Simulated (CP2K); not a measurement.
# GeN2H5 (SMILES [NH][GeH2][NH2]) at PM6

Aim: the energy difference between two shapes of GeN2H5 at PM6, from 2 runs. Input form: an ASE script.

The calculation is run with CP2K 2026.2.

5 further runs of the same task are left out: 5 set aside as unsound or not needed.

## Step 1: Starting point

The species is GeN2H5 (8 atoms), meant as a doublet with charge 0. As SMILES, `[NH][GeH2][NH2]`. The shape is that of a PBE0-D4/def2-TZVP optimisation. This is one conformer, not always the lowest.

Bond lengths: N1–Ge2 1.861 Å, Ge2–N3 1.829 Å, N1–H4 1.025 Å, Ge2–H5 1.552 Å, Ge2–H6 1.541 Å, N3–H7 1.011 Å, N3–H8 1.010 Å. Angles: N1–Ge2–N3 104.2°, N1–Ge2–H5 105.7°, N1–Ge2–H6 114.1°, N3–Ge2–H5 115.8°, N3–Ge2–H6 107.4°, Ge2–N1–H4 109.3°, Ge2–N3–H7 113.9°, Ge2–N3–H8 115.2°, H5–Ge2–H6 109.8°, H7–N3–H8 109.1°.

## Step 2: Energy and forces at PM6

The input, run.py:

```python
import numpy as np
from ase import Atoms
from ase.calculators.cp2k import CP2K

atoms = Atoms(['N', 'Ge', 'N', 'H', 'H', 'H', 'H', 'H'],
              positions=[(-1.696200, -0.133000, -0.510200),
                         (0.044800, 0.440000, -0.185400),
                         (0.758300, -0.869000, 0.874100),
                         (-2.241700, 0.643600, -0.898100),
                         (0.698700, 0.607500, -1.583100),
                         (0.135600, 1.765700, 0.595000),
                         (0.680200, -1.798300, 0.484200),
                         (1.712300, -0.713500, 1.167600)])
atoms.set_cell([16.0, 15.6, 14.8])
atoms.center()
template = """
&FORCE_EVAL
  METHOD Quickstep
  &DFT
    MULTIPLICITY 2
    LSD T
    # Quickstep
    &QS
      METHOD PM6
      EPS_DEFAULT 1.0E-10
      &SE
        &COULOMB
          CUTOFF [angstrom] 50
          RC_RANGE [angstrom] 0
        &END COULOMB
        &EXCHANGE
          CUTOFF [angstrom] 50
          RC_RANGE [angstrom] 0
        &END EXCHANGE
      &END SE
    &END QS
    # cluster boundary conditions
    &POISSON
      PERIODIC NONE
      POISSON_SOLVER ANALYTIC
    &END POISSON
    # self-consistent field
    &SCF
      SCF_GUESS ATOMIC
      EPS_SCF 1.0E-07
      MAX_SCF 100
      ADDED_MOS 8
      &DIAGONALIZATION
        ALGORITHM STANDARD
      &END DIAGONALIZATION
      &MIXING
        METHOD DIRECT_P_MIXING
        ALPHA 0.4
      &END MIXING
    &END SCF
    # extra output
    &PRINT
      &MOMENTS
        PERIODIC F
        REFERENCE COM
        MAX_MOMENT 1
      &END MOMENTS
      &MO ON
        ENERGIES T
        OCCUPATION_NUMBERS T
        NDIGITS 6
        &EACH
          QS_SCF 0
        &END EACH
        ADD_LAST NUMERIC
      &END MO
      &HIRSHFELD OFF
      &END HIRSHFELD
    &END PRINT
  &END DFT
  # structure
  &SUBSYS
  &END SUBSYS
&END FORCE_EVAL
"""
calculator = CP2K(command="cp2k.psmp -s", label="gas", inp=template, basis_set=None, basis_set_file=None, potential_file=None, pseudo_potential=None, xc=None, cutoff=None, max_scf=None, charge=None, uks=False,
            force_eval_method=None, print_level="LOW", poisson_solver=None, stress_tensor=False)
atoms.calc = calculator
e = atoms.get_potential_energy()
f = atoms.get_forces()
print(f"energy = {e:.6f} eV")
print("forces (eV/angstrom):")
for s, v in zip(atoms.get_chemical_symbols(), f):
    print(f"{s:2s} {v[0]:10.5f} {v[1]:10.5f} {v[2]:10.5f}")
```

The run is started by

```bash
$ OMP_NUM_THREADS=1 python run.py
```

Log:

```text
energy = -505.124710 eV
forces (eV/angstrom):
N     0.49586    0.80419   -0.16379
Ge   -0.10307    0.59169   -0.41297
N     0.09107    0.11005   -0.16715
H    -0.23510   -0.45267    0.12279
H    -0.22333   -0.23210    0.51518
H    -0.13656   -0.49675   -0.13037
H     0.04046   -0.17698    0.16757
H     0.07068   -0.14744    0.06874
```

gas.out, cut to the lines that bear on the results:

```text
CP2K| version string:                                       CP2K version 2026.2
[...]
 GLOBAL| Method name                                                        CP2K
[...]
 GLOBAL| Run type                                                   ENERGY_FORCE
[...]
 *** WARNING in qs_kind_types.F:2264 :: Information provided in the input ***
 *** file regarding BASIS for KIND <N> will be ignored!                   ***
 *** WARNING in qs_kind_types.F:2264 :: Information provided in the input ***
 *** file regarding BASIS for KIND <Ge> will be ignored!                  ***
 *** WARNING in qs_kind_types.F:2264 :: Information provided in the input ***
 *** file regarding BASIS for KIND <H> will be ignored!                   ***
[...]
 *** WARNING in qs_environment.F:2210 :: More added MOs requested than     ***
[... 2 lines left out ...]
 *** warning.                                                              ***
[...]
  *** SCF run converged in    31 steps ***
[...]
 SE_DIPOLE| Moment [Debye]         -2.31886507      -2.46266763       1.80750404
 SE_DIPOLE| Derivative [a.u.]       0.00000000       0.00000000       0.00000000
 ENERGY| Total FORCE_EVAL ( QS ) energy [hartree]            -18.562992330304393
[...]
```

Run time: 1.3 s. Hardware: 1 thread of AMD EPYC 9R45 (Zen 5), shared host; peak memory 0.19 GiB.

## Step 3: The distorted shape, same level

The input, run.py:

```python
import numpy as np
from ase import Atoms
from ase.calculators.cp2k import CP2K

atoms = Atoms(['N', 'Ge', 'N', 'H', 'H', 'H', 'H', 'H'],
              positions=[(-1.655274, 0.042856, -0.472218),
                         (-0.072403, 0.369624, -0.259612),
                         (0.629126, -0.927964, 0.838338),
                         (-2.183047, 0.653993, -0.939976),
                         (0.862305, 0.550679, -1.583317),
                         (0.130643, 1.803086, 0.627024),
                         (0.802413, -1.710398, 0.404839),
                         (1.611945, -0.592232, 1.173536)])
atoms.set_cell([15.8, 15.5, 14.8])
atoms.center()
inp = """
&FORCE_EVAL
  METHOD QUICKSTEP
  &DFT
    MULTIPLICITY 2
    SPIN_POLARIZED T
    &QS
      METHOD PM6
      EPS_DEFAULT 1.0E-10
      &SE
        &COULOMB
          CUTOFF [angstrom] 50
          RC_RANGE [angstrom] 0
        &END COULOMB
        &EXCHANGE
          CUTOFF [angstrom] 50
          RC_RANGE [angstrom] 0
        &END EXCHANGE
      &END SE
    &END QS
    &POISSON
      PERIODIC NONE
      POISSON_SOLVER ANALYTIC
    &END POISSON
    &SCF
      SCF_GUESS ATOMIC
      EPS_SCF 1.0E-07
      MAX_SCF 100
      ADDED_MOS 8
      &DIAGONALIZATION
        ALGORITHM STANDARD
      &END DIAGONALIZATION
      &MIXING
        METHOD DIRECT_P_MIXING
        ALPHA 0.4
      &END MIXING
    &END SCF
    &PRINT
      &MOMENTS
        PERIODIC F
        REFERENCE COM
        MAX_MOMENT 1
      &END MOMENTS
      &MO ON
        ENERGIES T
        OCCUPATION_NUMBERS T
        NDIGITS 6
        &EACH
          QS_SCF 0
        &END EACH
        ADD_LAST NUMERIC
      &END MO
      &HIRSHFELD OFF
      &END HIRSHFELD
    &END PRINT
  &END DFT
  &SUBSYS
  &END SUBSYS
&END FORCE_EVAL
"""
calculator = CP2K(command="cp2k.psmp -s", label="job", inp=inp, basis_set=None, basis_set_file=None, potential_file=None, pseudo_potential=None, xc=None, cutoff=None, max_scf=None, charge=None, uks=False,
            force_eval_method=None, print_level="LOW", poisson_solver=None, stress_tensor=False)
atoms.calc = calculator
print("E / eV:", round(atoms.get_potential_energy(), 6))
forces = atoms.get_forces()
print(np.array2string(forces, precision=5, suppress_small=True))
print("largest force / (eV/A): %.4f" % np.linalg.norm(forces, axis=1).max())
```

The run is started by

```bash
$ OMP_NUM_THREADS=1 python run.py
```

Log:

```text
E / eV: -504.011096
[[-2.53111 -1.81135  0.24263]
 [ 5.25634  3.23145  0.47675]
 [ 1.82542  3.18337  1.69226]
 [-2.06067  1.26191 -1.24244]
 [-1.0198  -0.24882  1.26343]
 [-0.29168 -1.88706 -1.08238]
 [ 0.3116  -3.10725 -1.22887]
 [-1.4901  -0.62224 -0.12138]]
largest force / (eV/A): 6.1886
```

job.out, cut to the lines that bear on the results:

```text
CP2K| version string:                                       CP2K version 2026.2
[...]
 GLOBAL| Method name                                                        CP2K
[...]
 GLOBAL| Run type                                                   ENERGY_FORCE
[...]
 *** WARNING in qs_kind_types.F:2264 :: Information provided in the input ***
 *** file regarding BASIS for KIND <N> will be ignored!                   ***
 *** WARNING in qs_kind_types.F:2264 :: Information provided in the input ***
 *** file regarding BASIS for KIND <Ge> will be ignored!                  ***
 *** WARNING in qs_kind_types.F:2264 :: Information provided in the input ***
 *** file regarding BASIS for KIND <H> will be ignored!                   ***
[...]
 *** WARNING in qs_environment.F:2210 :: More added MOs requested than     ***
[... 2 lines left out ...]
 *** warning.                                                              ***
[...]
  *** SCF run converged in    66 steps ***
[...]
 SE_DIPOLE| Moment [Debye]         -2.36379146      -2.59559327       2.31027387
 SE_DIPOLE| Derivative [a.u.]       0.00000000       0.00000000       0.00000000
 ENERGY| Total FORCE_EVAL ( QS ) energy [hartree]            -18.522067772597687
[...]
```

Run time: 1.4 s. Hardware: 1 thread of AMD EPYC 9R45 (Zen 5), shared host; peak memory 0.19 GiB.

## Step 4: Summary of results

At PM6:

| quantity | value |
| --- | --- |
| first shape: total energy | -18.56299 Eh |
| first shape: dipole moment | 3.84 D |
| first shape: HOMO energy (highest over α and β) | -9.11 eV |
| first shape: LUMO energy (lowest over α and β) | 0.15 eV |
| first shape: heat of formation | 61.4 kcal/mol |
| distorted shape: total energy | -18.52207 Eh |
| distorted shape: dipole moment | 4.20 D |
| distorted shape: HOMO energy (highest over α and β) | -8.94 eV |
| distorted shape: LUMO energy (lowest over α and β) | -0.40 eV |
| distorted shape: heat of formation | 87.1 kcal/mol |
| energy change with the atoms displaced | 1.114 eV |

**Reading.** With the atoms displaced the energy rises by 1.11 eV (107 kJ/mol). The first shape isn't relaxed at this level, so the change isn't measured from a minimum.
